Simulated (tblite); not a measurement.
**CH5AlOSe (SMILES [OH][AlH][CH2][SeH]): IPEA1-xTB (GBSA methanol, coupling 0.02 1/fs, Langevin dynamics, md temperature 400 K, start temperature 200 K)**

Wanted: molecular dynamics of CH5AlOSe. The job is set up through an ASE script.

The calculation is run with tblite 0.8.0.

6 further runs of the same task are left out: 6 set aside as unsound or not needed.

## (1) The structure to begin with

The species is CH5AlOSe (9 atoms), meant as a singlet with charge 0. SMILES: `[OH][AlH][CH2][SeH]`. All atoms were displaced at random from a relaxed shape. The run starts from this shape.

Bond lengths: O1–Al2 1.772 Å, Al2–C3 2.002 Å, C3–Se4 1.897 Å, O1–H5 1.007 Å, Al2–H6 1.596 Å, C3–H7 1.102 Å, C3–H8 1.130 Å, Se4–H9 1.621 Å. Some angles: O1–Al2–C3 118.6°, Al2–C3–Se4 113.2°, O1–Al2–H6 121.6°, C3–Al2–H6 119.7°, Al2–O1–H5 109.8°, Al2–C3–H7 109.0°, Al2–C3–H8 108.3°, Se4–C3–H7 111.6°, Se4–C3–H8 107.8°, C3–Se4–H9 93.6°.

## (2) Molecular dynamics at IPEA1-xTB (GBSA methanol, coupling 0.02 1/fs, Langevin dynamics, md temperature 400 K, start temperature 200 K)

File input.xyz:

```xyz
9

O     -1.131230     0.790094    -2.025085
Al    -0.487062     0.758343    -0.374379
C      0.625078    -0.806541     0.191639
Se    -0.078795    -1.719606     1.697628
H     -0.477032     1.249105    -2.638279
H     -0.753960     1.951596     0.651237
H      0.756160    -1.483436    -0.667533
H      1.654730    -0.429483     0.465778
H      0.058052    -0.430981     2.672106
```

File job.py:

```python
import json
import numpy as np
from ase.io import read
from tblite.ase import TBLite
from ase.units import Debye
from ase import units
from ase.md.velocitydistribution import MaxwellBoltzmannDistribution, Stationary, ZeroRotation
from ase.md.langevin import Langevin

atoms = read("input.xyz")
start = atoms.get_positions()

atoms.calc = TBLite(
    method="IPEA1-xTB",
    charge=0,
    solvation=("gbsa", "methanol"),
    verbosity=0,
)
MaxwellBoltzmannDistribution(atoms, temperature_K=200, rng=np.random.default_rng(939))
Stationary(atoms)
ZeroRotation(atoms)
dyn = Langevin(atoms, timestep=0.5 * units.fs, temperature_K=400, friction=0.02 / units.fs, fixcm=False, rng=np.random.default_rng(939), trajectory="md.traj", logfile="-", loginterval=20)
dyn.run(200)
print(f"Potential energy: {atoms.get_potential_energy():.6f} eV")
print(f"Dipole: {np.linalg.norm(atoms.get_dipole_moment()) / Debye:.4f} D")
for a, q in zip(atoms, atoms.get_charges()):
    print(f"{a.symbol}{a.index + 1} {q:+.4f}")
print("Final positions (angstrom):")
for a in atoms:
    print(f"{a.symbol:<2} {a.x:12.6f} {a.y:12.6f} {a.z:12.6f}")
json.dump(dict(energy=atoms.get_potential_energy(), forces=atoms.get_forces().tolist(), dipole=atoms.get_dipole_moment().tolist(), charges=atoms.get_charges().tolist(),
               symbols=atoms.get_chemical_symbols(), start=start.tolist(), final=atoms.positions.tolist()), open("results.json", "w"))
```

Started as:

```
$ python job.py
```

The log of the run:

```text
Time[ps]      Etot[eV]     Epot[eV]     Ekin[eV]    T[K]
0.0000        -401.5141    -401.7824       0.2682   230.6
0.0100        -401.5270    -402.3545       0.8274   711.3
0.0200        -401.5804    -402.6486       1.0682   918.2
0.0300        -401.7626    -402.2370       0.4745   407.8
0.0400        -401.7685    -402.2361       0.4675   401.9
0.0500        -401.6179    -402.3527       0.7348   631.7
0.0600        -401.9198    -402.5925       0.6726   578.2
0.0700        -401.9066    -402.4350       0.5284   454.2
0.0800        -401.8527    -402.6823       0.8297   713.2
0.0900        -402.1589    -402.6382       0.4794   412.1
0.1000        -402.2194    -402.7245       0.5051   434.2
Potential energy: -402.724542 eV
Dipole: 1.7969 D
O1 -0.4058
Al2 +0.2477
C3 -0.0867
Se4 -0.0976
H5 +0.2437
H6 -0.0764
H7 +0.0452
H8 +0.0303
H9 +0.0995
Final positions (angstrom):
O     -0.441546     0.765258    -2.006789
Al    -0.531288     0.633248    -0.352265
C      0.663024    -0.816575     0.213902
Se    -0.235437    -1.527763     1.864519
H     -0.655291     0.472416    -2.923986
H     -1.314243     1.478306     0.550405
H      0.948167    -1.658402    -0.366539
H      1.701645    -0.441254     0.625980
H     -1.615530    -1.585319     1.407370
```

Run time: 1.2 s. Hardware: 1 thread of Intel Xeon 6975P-C (Granite Rapids), shared host.

The path in brief:

| step | potential energy change (eV) | largest force (eV/Å) | temperature (K) |
| --- | --- | --- | --- |
| 0 | 0.0000 | 3.8959 | 231 |
| 20 | -0.5721 | 2.6475 | 711 |
| 40 | -0.8662 | 2.8015 | 918 |
| 60 | -0.4546 | 3.7895 | 408 |
| 80 | -0.4537 | 3.2957 | 402 |
| 100 | -0.5703 | 3.0708 | 632 |
| 120 | -0.8101 | 2.9749 | 578 |
| 140 | -0.6526 | 2.8061 | 454 |
| 160 | -0.8999 | 3.4789 | 713 |
| 180 | -0.8559 | 3.4601 | 412 |
| 200 | -0.9422 | 3.3940 | 434 |

## (3) Results

Level: IPEA1-xTB (GBSA methanol, coupling 0.02 1/fs, Langevin dynamics, md temperature 400 K, start temperature 200 K).

```
                          quantity         value
potential energy of the last frame  -14.79985 Eh
```

What this shows: The run spans only 100 fs, so it is not equilibrated: the temperature averages 537 K over its second half, against 231 K at the start.
